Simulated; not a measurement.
# CrCdC4N4: a trial structure relaxed, part 4 of 4

Aim: relax a trial structure of CrCdC4N4 and see where it ends.

DFT PBE, scalar-relativistic, plane waves, PAW.

**6. Relaxation repeated from the relaxed cell**

Input file input.yaml:

```yaml
crystal:
  lattice:
    - [7.7537517422, 0.0, 0.0]
    - [0.0, 7.7537517422, 0.0]
    - [0.0, 0.0, 5.3643052274]
  atoms:
    - { symbol: Cr, position: [0.5, 0.5, 0.0], spin: 3.12 }
    - { symbol: Cd, position: [0.0, 0.0, 0.0] }
    - { symbol: C, position: [0.211600273, 0.788399727, 0.0] }
    - { symbol: C, position: [0.788399727, 0.211600273, 0.0] }
    - { symbol: C, position: [0.211600273, 0.211600273, 0.0] }
    - { symbol: C, position: [0.788399727, 0.788399727, 0.0] }
    - { symbol: "N", position: [0.3181480609, 0.6818519391, 0.0] }
    - { symbol: "N", position: [0.6818519391, 0.3181480609, 0.0] }
    - { symbol: "N", position: [0.3181480609, 0.3181480609, 0.0] }
    - { symbol: "N", position: [0.6818519391, 0.6818519391, 0.0] }
basis:
  ecutwfc: 420
kpoints:
  mp_grid: { grid: [4, 4, 6] }
hamiltonian:
  xc: pbe
scf:
  occupations: { method: gaussian, width: 0.02 }
output:
  forces: true
  stress: true
  eigenvalues: true
  populations: true
magnetization:
  spin_polarized: true
relax:
  adjacent_minimum: "off"
  f_tol: 0.01
  max_steps: 80
  cell: { stress_tol: 0.05 }
```

Command:

```
dft run input.yaml --threads 1 --pin off --max-ram 2560MiB --backend cpu --events-out ev --progress --plain --runs-dir out
```

Log:

```text
Warning: RAYON_NUM_THREADS=1 ignored (pool sized by the plan → 1); use --threads N
Engine: dft, x86_64-unknown-linux-gnu
Pseudopotentials: kind: paw
Pseudopotential: Cr, paw, valence charge 14, recommended cutoff 420 eV (normal), Cr.paw
Pseudopotential: Cd, paw, valence charge 20, recommended cutoff 420 eV (normal), Cd.paw
Pseudopotential: C, paw, valence charge 4, recommended cutoff 420 eV (normal), C.paw
Pseudopotential: N, paw, valence charge 5, recommended cutoff 420 eV (normal), N.paw
Functional definition: PBE
  parameter kappa = 0.804
  parameter beta = 0.06672455060314922
  exchange = pbe_x(kappa = kappa, mu = beta*pi^2/3)
  correlation = pbe_c(beta = beta)
Crystal: 10 atoms, lattice volume = 322.506 Å³
Basis set: ecut = 420 eV, 6293 PW (Γ), exchange–correlation on 108×108×72 points (8 copies of the dense FFT grid, shifted against one another)
Bands: 47, of which v1, the nominal top of the filled ones, is band 35 counted from 1 (34 counted from 0)
Symmetry: 16 space group operations
Space group: P4/mmm (ITA 123), of the structure as read, at distance tolerance 6.9e-5 Å
Magnetic group: BNS 123.339 (UNI 999), of the structure as read, at distance tolerance 6.9e-5 Å
k-points: 24 of 96
Non-local potential: Cr, projectors of the file, l = 0: 3, l = 1: 2, l = 2: 3, l = 3: 1
Non-local potential: Cd, projectors of the file, l = 0: 3, l = 1: 2, l = 2: 2, l = 3: 1
Non-local potential: C, projectors of the file, l = 0: 2, l = 1: 2, l = 2: 1
Non-local potential: N, projectors of the file, l = 0: 2, l = 1: 2, l = 2: 1
PAW form: soft (Blöchl's): semilocal exchange-correlation on the pseudo side does not see the compensation charge
PAW one-centre angular grid: Cr, 590 points (default); XC on 64 Gauss nodes
PAW one-centre angular grid: Cd, 590 points (default); XC on 64 Gauss nodes
PAW one-centre angular grid: C, 110 points (default); XC on 64 Gauss nodes
PAW one-centre angular grid: N, 110 points (default); XC on 64 Gauss nodes
Initial density: superposition of atomic densities (neutral atoms: chi_scale 0, normalization atom)
Starting moments: Σ|m| = 3.12 μB on 1 of 10 sites
Initial wavefunctions: pseudopotential atomic-orbital guess
Functional: x = pbe(κ = 0.804, μ = 0.2195149727645171), c = pbe(β = 0.06672455060314922)
SCF iter   1: F=—  HF=-14177.573164 eV  |F-HF|=—  |Δ(HF+E_count)|=         —  Δρ=5.16e-2 (↑4.83e-2 ↓5.16e-2)  dr2=3.57e1  dr2_m=2.08e-1  M=3.875 μB ∫|m|=4.009 μB  β_m=0.30  ethr=3.10e-3  ⟨swp⟩=6.2  Hψ=8889  notcnv=0  defer=1
Mixer restart at iter 1: flushing history
preconditioner: auto → Resta (q_TF=auto, 2.115 Å⁻¹)  ε∞=3.4  [insulator: Δε(μ)=0.044 eV  Ē_g=9.066 eV  σ=0.020 eV  W_gap=0.53  n_scr=46 (ndim 8)  ℏωp=14.0 eV  f_vac=0.432  D(μ)=4.64/eV (n_scr^D=18)  ε∞_Penn≈3.4]
spin=Collinear: Resta preconditioning applied to the charge; magnetization (m = ρ↑ − ρ↓) channel mixes plain (no charge-response kernel on spin).
SCF iter   2: F=—  HF=-14170.555748 eV  |F-HF|=—  |Δ(HF+E_count)|=    7.02e0  Δρ=2.86e-2 (↑2.86e-2 ↓2.85e-2)  dr2=8.18e0  dr2_m=6.17e-1  M=4.000 μB ∫|m|=4.150 μB  β_m=0.40  ethr=3.10e-3  ⟨swp⟩=3.2  Hψ=4812  notcnv=0  defer=315
SCF iter   3: F=—  HF=-14168.076059 eV  |F-HF|=—  |Δ(HF+E_count)|=    2.48e0  Δρ=1.18e-2 (↑1.18e-2 ↓1.17e-2)  dr2=1.03e0  dr2_m=1.46e-1  M=4.000 μB ∫|m|=4.252 μB  β_m=0.50  ethr=3.10e-3  ⟨swp⟩=2.9  Hψ=4310  notcnv=0  defer=324
SCF iter   4: F=—  HF=-14167.826031 eV  |F-HF|=—  |Δ(HF+E_count)|=   2.50e-1  Δρ=4.21e-3 (↑4.21e-3 ↓3.28e-3)  dr2=1.28e-1  dr2_m=1.43e-2  M=4.000 μB ∫|m|=4.346 μB  β_m=0.71  ethr=1.46e-3  ⟨swp⟩=2.5  Hψ=3625  notcnv=0  defer=323
SCF iter   5: F=—  HF=-14167.820324 eV  |F-HF|=—  |Δ(HF+E_count)|=         —  Δρ=1.13e-3 (↑1.13e-3 ↓6.65e-4)  dr2=1.62e-2  dr2_m=4.35e-4  M=4.000 μB ∫|m|=4.411 μB  β_m=0.71  ethr=1.83e-4  ⟨swp⟩=3.0  Hψ=3533  notcnv=0  defer=323
Mixer restart at iter 5: flushing history
SCF iter   6: F=—  HF=-14167.822249 eV  |F-HF|=—  |Δ(HF+E_count)|=   1.93e-3  Δρ=7.60e-4 (↑7.60e-4 ↓6.83e-4)  dr2=1.07e-2  dr2_m=2.31e-4  M=4.000 μB ∫|m|=4.423 μB  β_m=0.65  ethr=2.32e-5  ⟨swp⟩=2.6  Hψ=4391  notcnv=0  defer=326
SCF iter   7: F=—  HF=-14167.821691 eV  |F-HF|=—  |Δ(HF+E_count)|=   5.57e-4  Δρ=5.41e-4 (↑5.41e-4 ↓2.67e-4)  dr2=3.81e-3  dr2_m=9.42e-5  M=4.000 μB ∫|m|=4.427 μB  β_m=0.71  ethr=1.52e-5  ⟨swp⟩=2.8  Hψ=3607  notcnv=0  defer=324
SCF iter   8: F=—  HF=-14167.821957 eV  |F-HF|=—  |Δ(HF+E_count)|=   2.66e-4  Δρ=3.10e-4 (↑3.10e-4 ↓2.73e-4)  dr2=1.16e-3  dr2_m=2.29e-5  M=4.000 μB ∫|m|=4.433 μB  β_m=0.58  ethr=5.44e-6  ⟨swp⟩=2.0  Hψ=3588  notcnv=0  defer=326
SCF iter   9: F=—  HF=-14167.821544 eV  |F-HF|=—  |Δ(HF+E_count)|=   4.13e-4  Δρ=6.99e-5 (↑6.99e-5 ↓6.20e-5)  dr2=6.91e-5  dr2_m=6.94e-7  M=4.000 μB ∫|m|=4.439 μB  β_m=0.59  ethr=1.66e-6  ⟨swp⟩=2.0  Hψ=3597  notcnv=0  defer=326
SCF iter  10: F=—  HF=-14167.821494 eV  |F-HF|=—  |Δ(HF+E_count)|=   4.98e-5  Δρ=2.21e-5 (↑2.21e-5 ↓2.03e-5)  dr2=8.27e-6  dr2_m=5.97e-8  M=4.000 μB ∫|m|=4.440 μB  β_m=0.67  ethr=9.87e-8  ⟨swp⟩=2.0  Hψ=3951  notcnv=0  defer=326
SCF iter  11: F=—  HF=-14167.821476 eV  |F-HF|=—  |Δ(HF+E_count)|=   1.79e-5  Δρ=8.47e-6 (↑8.47e-6 ↓5.94e-6)  dr2=1.21e-6  dr2_m=1.77e-8  M=4.000 μB ∫|m|=4.440 μB  β_m=0.78  ethr=1.18e-8  ⟨swp⟩=2.0  Hψ=3028  notcnv=0  defer=326
SCF iter  12: F=—  HF=-14167.821474 eV  |F-HF|=—  |Δ(HF+E_count)|=   2.34e-6  Δρ=2.72e-6 (↑2.72e-6 ↓1.80e-6)  dr2=8.91e-8  dr2_m=2.74e-9  M=4.000 μB ∫|m|=4.440 μB  β_m=0.84  ethr=1.72e-9  ⟨swp⟩=2.1  Hψ=3149  notcnv=0  defer=326
SCF iter  13: F=-14167.821474 eV  HF=-14167.821474 eV  |F-HF|=3.35e-8  |Δ(HF+E_count)|=   6.62e-8  Δρ=2.30e-6 (↑2.30e-6 ↓7.81e-7)  dr2=3.57e-8  dr2_m=2.18e-9  M=4.000 μB ∫|m|=4.440 μB  ethr=1.27e-10  ⟨swp⟩=10.7  Hψ=10663  notcnv=0
SCF 1 converged in 13 iterations: F = -14167.821474 eV  dr2 = 3.57e-8
relax step   1: F+E_penalty+E_count = -14167.82147361 eV  Δ(F+E_penalty+E_count) = +0.000e0 eV  max|allowed force component| = 9.878e-4 eV/Å  Δτ_max = 0.0000 Å  P = +0.005 GPa  Ω = 322.506 Å³  (13 SCF iters, dr2 threshold 1.00e-7 eV, accepted)
Initial density: handed on by an earlier stage of this run
Starting moments: Σ|m| = 3.12 μB on 1 of 10 sites; this step starts from the density that it was given
Initial wavefunctions: pseudopotential atomic-orbital guess (no wavefunctions were taken with the density)
iter 1 solved again at ethr=1.79e-7 eV; its pass at ethr=3.10e-3 eV (dr2=1.25e-4 eV) is discarded
SCF iter   1: F=—  HF=-14167.821263 eV  |F-HF|=—  |Δ(HF+E_count)|=         —  Δρ=1.39e-6 (↑1.39e-6 ↓6.94e-7)  dr2=1.56e-8  dr2_m=8.38e-10  M=4.000 μB ∫|m|=4.440 μB  β_m=0.65  ethr=1.79e-7  ⟨swp⟩=3.6  Hψ=15550  notcnv=0
eigensolver tolerance schedule: the retry pair's looser diagonalisation over-reported the residual by 8034.90 of it (diagonalisation noise at 0.87 of the residual, at the tolerance the schedule requests for it); recorded, not acted on — ethr = c·dr2/N_el stays at c = 1.0e-1
preconditioner: auto → Resta (q_TF=auto, 2.115 Å⁻¹)  ε∞=3.0  [insulator: Δε(μ)=1.915 eV  Ē_g=10.809 eV  σ=0.020 eV  W_gap=1.00  n_scr=46 (ndim 8)  ℏωp=15.2 eV  f_vac=0.498  D(μ)=0.00/eV (n_scr^D=0)  ε∞_Penn≈3.0  vacuum switching on, ρ_ref=8.5e-3 e/Å³]
spin=Collinear: Resta preconditioning applied to the charge; magnetization (m = ρ↑ − ρ↓) channel mixes plain (no charge-response kernel on spin).
SCF iter   2: F=—  HF=-14167.821474 eV  |F-HF|=—  |Δ(HF+E_count)|=   2.11e-4  Δρ=6.13e-7 (↑6.13e-7 ↓3.31e-7)  dr2=3.54e-9  dr2_m=1.32e-10  M=4.000 μB ∫|m|=4.440 μB  β_m=0.47  ethr=2.23e-11  ⟨swp⟩=3.5  Hψ=5301  notcnv=0
SCF iter   3: F=—  HF=-14167.821474 eV  |F-HF|=—  |Δ(HF+E_count)|=  4.97e-10  Δρ=2.54e-7 (↑2.54e-7 ↓2.18e-7)  dr2=1.26e-9  dr2_m=2.62e-11  M=4.000 μB ∫|m|=4.440 μB  β_m=0.63  ethr=5.06e-12  ⟨swp⟩=2.0  Hψ=3249  notcnv=0
SCF iter   4: F=—  HF=-14167.821474 eV  |F-HF|=—  |Δ(HF+E_count)|=  3.38e-10  Δρ=2.78e-7 (↑2.78e-7 ↓1.96e-7)  dr2=1.02e-9  dr2_m=7.87e-12  M=4.000 μB ∫|m|=4.440 μB  β_m=0.52  ethr=1.80e-12  ⟨swp⟩=2.0  Hψ=3316  notcnv=0
SCF iter   5: F=—  HF=-14167.821474 eV  |F-HF|=—  |Δ(HF+E_count)|=  8.00e-11  Δρ=7.78e-8 (↑7.78e-8 ↓7.24e-8)  dr2=8.53e-11  dr2_m=3.97e-12  M=4.000 μB ∫|m|=4.440 μB  β_m=0.54  ethr=1.46e-12  ⟨swp⟩=2.1  Hψ=3222  notcnv=0
SCF iter   6: F=-14167.821474 eV  HF=-14167.821474 eV  |F-HF|=5.46e-12  |Δ(HF+E_count)|=  1.64e-11  Δρ=4.13e-8 (↑4.13e-8 ↓4.04e-8)  dr2=2.12e-11  dr2_m=1.74e-12  M=4.000 μB ∫|m|=4.440 μB  ethr=1.00e-12  ⟨swp⟩=3.1  Hψ=6735  notcnv=0
SCF 2 converged in 6 iterations: F = -14167.821474 eV  dr2 = 2.12e-11
relax step   2: F+E_penalty+E_count = -14167.82147363 eV  Δ(F+E_penalty+E_count) = -2.246e-8 eV  max|allowed force component| = 9.722e-4 eV/Å  Δτ_max = 0.0000 Å  P = +0.005 GPa  Ω = 322.506 Å³  stress off target by 4.91e-2 GPa  SCF on the basis re-selected at this cell (its energy is not comparable with the rows above)  (6 SCF iters)
basis re-selected at this cell: Δ(F+E_penalty+E_count) = -2.246e-8 eV, ΔP = -0.000 GPa vs the last step (what re-selecting the basis moved, of the pressure what is left beyond the Pulay correction that the steps carried, after the strain that the cell walked since its last selection, with what the two solves' SCF thresholds leave and, on support functions, any second-order correction that the steps lacked; it is no measure of the basis error at this ecutwfc). This SCF's stress stands 4.91e-2 GPa from its target on what of the cell is left free (relax.cell.stress_tol is 5.00e-2 GPa) and its largest allowed force component is 9.72e-4 eV/Å (relax.f_tol is 1.00e-2 eV/Å): within both
SCF converged after 6 iterations
Magnetization: 4.0000 μB (37.0000 up, 33.0000 down)
Absolute magnetization: 4.4405 μB (∫|ρ↑−ρ↓|, with the PAW one-centre terms)
Spin contamination: 0.0164 ħ² per cell (⟨S²⟩ above its minimum at these occupations)
Per-site moments (μB) at R_I (Å): [(2.837819148539176, 0.822562258195089), (0.0003435888723883312, 0.9571214871559066), (0.02377862141704818, 0.4819425597244871), (0.023778621417048208, 0.4819425597244871), (0.02377862141704817, 0.48194255972448635), (0.0237786214170483, 0.48194255972448774), (-0.027370263362450496, 0.4819425597244871), (-0.02737026336245049, 0.4819425597244871), (-0.027370263362450478, 0.48194255972448635), (-0.02737026336245068, 0.48194255972448774)]
Free energy (F): -14167.821474 eV
Harris-Foulkes:  -14167.821474 eV  (|F-HF|=5.46e-12)
Internal energy: -14167.821474 eV  (E = F + TS)
E sigma→0 (E₀):  -14167.821474 eV
Fermi energy:    -0.066241 eV
--- Per-component energies (eV) ---
  E_band       = -1391.862153
  E_kinetic    = 1695.538010
  E_local      = -12013.603050  (includes V_loc(G=0)·N_el)
  E_nonlocal   = 420.431105
  E_hartree    = 5155.745063
  E_xc         = -731.302357
  E_vxc        = -918.343803  (∫ρ·V_xc dr)
  E_paw        = -6188.246702  (= ΣΔE_a)
  E_vpaw       = -887.375437  (= ΣTr[D̂ρ^β])
  E_aug_tail   = 0.000812  (compensation charges beyond the density's cutoff)
  E_ewald      = -2506.384354
  E_smearing   = -0.000000  (= −TS)
  E_closure    = -0.000000  (closes the sum)
  Σ components = -14167.821474   (vs F -14167.821474, Δ=0.00e0)
--- Forces (eV/Å), atoms counted from 1 ---
  atom   1  Cr     0.00000000     0.00000000     0.00000000
  atom   2  Cd     0.00000000     0.00000000     0.00000000
  atom   3  C      0.00097220    -0.00097220     0.00000000
  atom   4  C     -0.00097220     0.00097220     0.00000000
  atom   5  C      0.00097220     0.00097220     0.00000000
  atom   6  C     -0.00097220    -0.00097220     0.00000000
  atom   7  N      0.00057908    -0.00057908     0.00000000
  atom   8  N     -0.00057908     0.00057908     0.00000000
  atom   9  N      0.00057908     0.00057908     0.00000000
  atom  10  N     -0.00057908    -0.00057908     0.00000000
  max |Σ_I F_I| component: 6.51e-18 eV/Å
--- Stress (GPa, compression-positive) ---
       -0.017103       0.000000       0.000000
        0.000000      -0.017103       0.000000
        0.000000       0.000000       0.049131
  P = ⅓ Tr σ = 0.0050 GPa (0.050 kbar)
--- Band table (eV; the first three rows and the last of 48) ---
  k-point 0 ↑: bands = ["-102.6542", "-73.0143", "-63.9364", "-63.6261", "-63.6261", "-44.4272", "-44.4272", "-44.3013", "-18.3768", "-18.2293", "-18.2293", "-18.1834", "-9.3704", "-9.3169", "-8.6567", "-8.6567", "-8.5219", "-8.5080", "-7.4623", "-7.4124", "-7.4124", "-6.1662", "-5.2819", "-4.6876", "-4.6066", "-4.6066", "-4.4608", "-4.4608", "-4.2082", "-4.2025", "-4.2025", "-3.7064", "-2.3757", "-1.3628", "-1.2120", "-1.1475", "-1.1475", "1.7377", "2.3733", "2.9691", "3.3083", "3.7278", "3.7980", "3.7980", "4.1568", "4.1568", "4.3434"]
  k-point 1 ↑: bands = ["-102.6542", "-73.0143", "-63.9364", "-63.6261", "-63.6261", "-44.4272", "-44.4272", "-44.3013", "-18.3766", "-18.2291", "-18.2291", "-18.1833", "-9.3697", "-9.3167", "-8.6574", "-8.6574", "-8.5191", "-8.5079", "-7.4622", "-7.4110", "-7.4110", "-6.1519", "-5.2799", "-4.7100", "-4.6194", "-4.6194", "-4.4548", "-4.4548", "-4.2172", "-4.2015", "-4.2015", "-3.7058", "-2.3725", "-1.3615", "-1.1709", "-1.1516", "-1.1516", "1.5015", "2.3753", "3.1250", "3.3219", "3.6334", "3.8072", "3.8072", "4.0802", "4.0802", "4.3180"]
  k-point 2 ↑: bands = ["-102.6542", "-73.0143", "-63.9364", "-63.6261", "-63.6261", "-44.4272", "-44.4272", "-44.3013", "-18.3760", "-18.2287", "-18.2287", "-18.1829", "-9.3683", "-9.3163", "-8.6589", "-8.6589", "-8.5137", "-8.5077", "-7.4618", "-7.4082", "-7.4082", "-6.1223", "-5.2759", "-4.7550", "-4.6434", "-4.6434", "-4.4445", "-4.4445", "-4.2354", "-4.1996", "-4.1996", "-3.7049", "-2.3661", "-1.3589", "-1.1601", "-1.1601", "-1.0856", "1.1422", "2.3793", "3.3507", "3.3616", "3.3923", "3.8275", "3.8275", "3.9421", "3.9421", "4.2696"]
  k-point 23 ↓: bands = ["-102.6527", "-69.4962", "-63.9342", "-63.6252", "-63.6252", "-41.2039", "-41.2039", "-40.3520", "-18.3479", "-18.2239", "-18.2239", "-18.1980", "-9.3916", "-9.1793", "-8.6566", "-8.6566", "-8.5009", "-8.1499", "-7.6583", "-7.2945", "-7.2945", "-5.7728", "-4.8823", "-4.8606", "-4.8606", "-4.5921", "-4.5028", "-4.5028", "-4.3601", "-3.9347", "-3.7362", "-3.7362", "-2.2151", "1.4237", "1.6354", "1.6988", "1.6988", "2.2076", "3.0162", "3.2864", "3.8408", "3.8408", "3.8543", "4.2810", "4.2810", "4.4832", "5.3493"]
--- Relaxed structure (1 steps of the walk, 1 accepted, 1 SCFs on fresh bases) ---
  F+E_penalty+E_count = -14167.82147363 eV   max|allowed force component| = 9.722e-4 eV/Å   (the final SCF, on the basis selected at the relaxed cell)
  cell:  # Å, volume = 322.5056 Å³
    - [7.7537517422, 0.0, 0.0]
    - [0.0, 7.7537517422, 0.0]
    - [0.0, 0.0, 5.3643052274]
  atoms:
    - { symbol: Cr, position: [0.5000000000000001, 0.5000000000000001, 0.0] }
    - { symbol: Cd, position: [0.0, 0.0, 0.0] }
    - { symbol: C, position: [0.21160027300000003, 0.7883997270000002, 0.0] }
    - { symbol: C, position: [0.7883997270000002, 0.21160027300000003, 0.0] }
    - { symbol: C, position: [0.21160027300000003, 0.21160027300000003, 0.0] }
    - { symbol: C, position: [0.7883997270000002, 0.7883997270000002, 0.0] }
    - { symbol: N, position: [0.3181480609, 0.6818519391, 0.0] }
    - { symbol: N, position: [0.6818519391, 0.3181480609, 0.0] }
    - { symbol: N, position: [0.3181480609, 0.3181480609, 0.0] }
    - { symbol: N, position: [0.6818519391, 0.6818519391, 0.0] }
--- Löwdin populations: 10 sites ---
  site symbol       q [e]    m [muB]
     0     Cr     13.0324     3.7636
     1     Cd     18.6204    -0.0038
     2      C      4.2050     0.1143
     3      C      4.2050     0.1143
     4      C      4.2050     0.1143
     5      C      4.2050     0.1143
     6      N      5.2379    -0.0636
     7      N      5.2379    -0.0636
     8      N      5.2379    -0.0636
     9      N      5.2379    -0.0636
  spilling = 0.008227 (of n_electrons = 70.000000)
```

It took 76 s on 1 thread of Intel Xeon Platinum 8488C (Sapphire Rapids), shared host; peak memory 0.98 GiB.

Step by step:

```csv
step,E - E(step 1) (eV/cell),largest force component (eV/Å),pressure (GPa),volume (Å³)
1,0.0000,0.0010,0.01,322.51
2,0.0000,0.0010,0.00,322.51
```

Step 1 is the start. Step 2 repeats the geometry before it on a plane-wave basis chosen anew for that cell, so its energy need not be comparable with the rows above.

|  | before | after | change |
| --- | --- | --- | --- |
| a (Å) | 7.754 | 7.754 | 0.0 % |
| b (Å) | 7.754 | 7.754 | 0.0 % |
| c (Å) | 5.364 | 5.364 | 0.0 % |
| volume (Å³/atom) | 32.25 | 32.25 | 0.0 % |
| shortest distance (Å) | 1.168 | 1.168 | 0.0 % |
| space group (0.01 Å) | P4/mmm | P4/mmm | same |

Forces and stress were held to the start's 16 operations: a distortion of lower symmetry was not tested.

By site:

| atom | moment in the atom's sphere (μB) | Löwdin electrons |
| --- | --- | --- |
| Cr1 | 2.84 | 13.03 |
| Cd2 | 0.00 | 18.62 |
| C3 | 0.02 | 4.21 |
| C4 | 0.02 | 4.21 |
| C5 | 0.02 | 4.21 |
| C6 | 0.02 | 4.21 |
| N7 | -0.03 | 5.24 |
| N8 | -0.03 | 5.24 |
| N9 | -0.03 | 5.24 |
| N10 | -0.03 | 5.24 |

The Löwdin counts miss 0.58 of the 70 electrons, which the atomic orbitals do not span, so they are no charges.

**7. The same system, input altered**

input.yaml: that of step 6 with these lines changed.

```diff
@@ -18,2 +18,3 @@
   ecutwfc: 420
+  ecutrho_ratio: 1
 kpoints:
@@ -24,13 +25,8 @@
   occupations: { method: gaussian, width: 0.02 }
+  max_iter: 50
 output:
   forces: true
+  eigenvalues: true
   stress: true
-  eigenvalues: true
-  populations: true
 magnetization:
   spin_polarized: true
-relax:
-  adjacent_minimum: "off"
-  f_tol: 0.01
-  max_steps: 80
-  cell: { stress_tol: 0.05 }
```

Command:

```
dft run input.yaml --threads 1 --pin off --max-ram 2560MiB --backend cpu --events-out ev --progress --plain --runs-dir out
```

Log (excerpt; [...] marks lines left out):

```text
Warning: basis.ecutrho_ratio = 1 (ecutrho = 420 eV) is below the records' recommended 1680 eV
settings of this run that can trade accuracy for cost: basis.ecutrho_ratio < 4. Do not mix this run's numbers with those of runs without the same settings; the input reference describes each key
Warning: RAYON_NUM_THREADS=1 ignored (pool sized by the plan → 1); use --threads N
[...]
[... 2 set-up lines as earlier in the session ...]
[...]
  atom   7  N     -0.07495465     0.07495465     0.00000000
  atom   8  N      0.07495465    -0.07495465     0.00000000
[...]
--- Stress (GPa, compression-positive) ---
        0.163647       0.000000       0.000000
        0.000000       0.163647       0.000000
        0.000000       0.000000       1.264089
  P = ⅓ Tr σ = 0.5305 GPa (5.305 kbar)
--- Band table (eV; the first three rows and the last of 48) ---
[...]
settings of this run that can trade accuracy for cost: basis.ecutrho_ratio < 4. Do not mix this run's numbers with those of runs without the same settings; the input reference describes each key
```

Run time: 53 s. Hardware: 1 thread of Intel Xeon Platinum 8488C (Sapphire Rapids), shared host; peak memory 0.91 GiB.

**8. A look at that input**

This run ends as converged, with warnings (cutoff below recommended). Its log warns: «basis.ecutrho_ratio = 1 (ecutrho = 420 eV) is below the records' recommended 1680 eV»

Look at the input: basis.ecutrho_ratio is 1. The density cutoff must be at least four times the energy cutoff of the waves.

To undo it: delete basis.ecutrho_ratio (the default then holds).

| run | ending | energy change | pressure (GPa) | gap (eV) | abs. moment (μB) | force (eV/Å) | cycles | time |
| --- | --- | --- | --- | --- | --- | --- | --- | --- |
| step 6 | converged | 0 | 0.0 | 1.91 | 4.44 | 0.00 | - | 76 s |
| altered | converged | -108.0 meV/atom | 0.5 | 1.86 | 4.73 | 0.24 | 13 | 53 s |

Changing the numerical grids moves the energy by -108.0 meV/atom, and the pressure goes from 0.0 to 0.5 GPa, the gap on the mesh goes from 1.91 to 1.86 eV, the absolute moment goes from 4.44 to 4.73 μB and the largest force goes from 0.00 to 0.24 eV/Å. The log warns that the cutoff is under what these potentials recommend, so the shift holds truncation error.

**9. Summary of results**

This closing draws on all 4 parts. Changes of volume or cell count from the first structure of part 1.

| quantity | value |
| --- | --- |
| symmetry at the end (tolerance 0.02 Å) | space group P4/mmm (No. 123) |
| conventional cell | a = 7.754 Å, b = 7.754 Å, c = 5.364 Å, α = 90.00°, β = 90.00°, γ = 90.00° |
| volume | 32.25 Å³/atom |
| energy over the elements (uncorrected; H, N, O, F and Cl as molecules) | +0.42 eV/atom |
| gap on the mesh | 1.91 eV |
| total moment | 4.00 μB/cell |

The space group P4/mmm (No. 123) is kept, and the volume per atom grows by 36.5 % from the first guess. With a positive formation energy it can't be a ground state. No finished test with a distortion of lower symmetry is shown, so the end may be a saddle point. Layers here are held mostly by dispersion, which this level lacks, so their spacing and the stiffness across them are unreliable there. Other magnetic orders were not searched.
